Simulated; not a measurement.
# Na3P: a single-point run

Aim: a sound single-point run of Na3P. The structure is shown as the input types it. The cell is built on a prototype (BiF3 type) and needn't be the phase found in nature.

Program: an electronic-structure code. Level of theory: density functional or hybrid calculation with the settings of its input, plane waves (as first typed). These are calculated values, not measurements.

### 1 The system as given

It takes space group Fm-3m (No. 225, cubic). The conventional cell has a = 6.916 Å, b = 6.916 Å, c = 6.916 Å, α = 90.00°, β = 90.00°, γ = 90.00°. Na (site symmetry -43m) has 4 Na at 2.99 Å and 4 P at 2.99 Å as nearest neighbours. Around Na (site symmetry m-3m) lie 8 Na at 2.99 Å. P (site symmetry m-3m) is surrounded by 8 Na at 2.99 Å.

As a file:

```
Na P
1.0
     0.00000    3.45812    3.45812
     3.45812    0.00000    3.45812
     3.45812    3.45812    0.00000
Na P
3 1
Direct
  0.25000 0.25000 0.25000
  0.75000 0.75000 0.75000
  0.50000 0.50000 0.50000
  0.00000 0.00000 0.00000
```

### 2 The run

Contents of input.yaml:

```yaml
crystal:
  lattice:
    - [0.0, 3.4581219356, 3.4581219356]
    - [3.4581219356, 0.0, 3.4581219356]
    - [3.4581219356, 3.4581219356, 0.0]
  atoms:
    - { symbol: Na, position: [0.25, 0.25, 0.25] }
    - { symbol: Na, position: [0.75, 0.75, 0.75] }
    - { symbol: Na, position: [0.5, 0.5, 0.5] }
    - { symbol: P, position: [0.0, 0.0, 0.0] }
kpoints:
  mp_grid: { grid: [4, 4, 4] }
hamiltonian:
  xc: pbesol
scf:
  occupations: { method: fixed }
  n_extra_bands: 5
  max_iter: 93
output:
  forces: true
  stress: true
  eigenvalues: true
basis:
  ecutrho_ratio: 2
```

Run with:

```sh
$ dft run input.yaml --threads 4 --pin off --max-ram 3686MiB --backend cpu --events-out ev --progress --plain --runs-dir out
```

Q: Will this input give a usable result? If not, why, and what should change?

The program finished normally, with warnings (cutoff below recommended). Its log warns: «basis.ecutrho_ratio = 2 (ecutrho = 840 eV) is below the records' recommended 1680 eV»

The suspect setting: basis.ecutrho_ratio is 2. The grid or cutoff for the density and potential is too coarse for the wavefunction basis: a density holds Fourier components up to twice the waves' wavevector.

The test: delete basis.ecutrho_ratio (the default then holds).

Cost: the run behind this (4 atoms in its input) took 0.45 s of wall time on 4 threads (processor not recorded). The program was a development build.
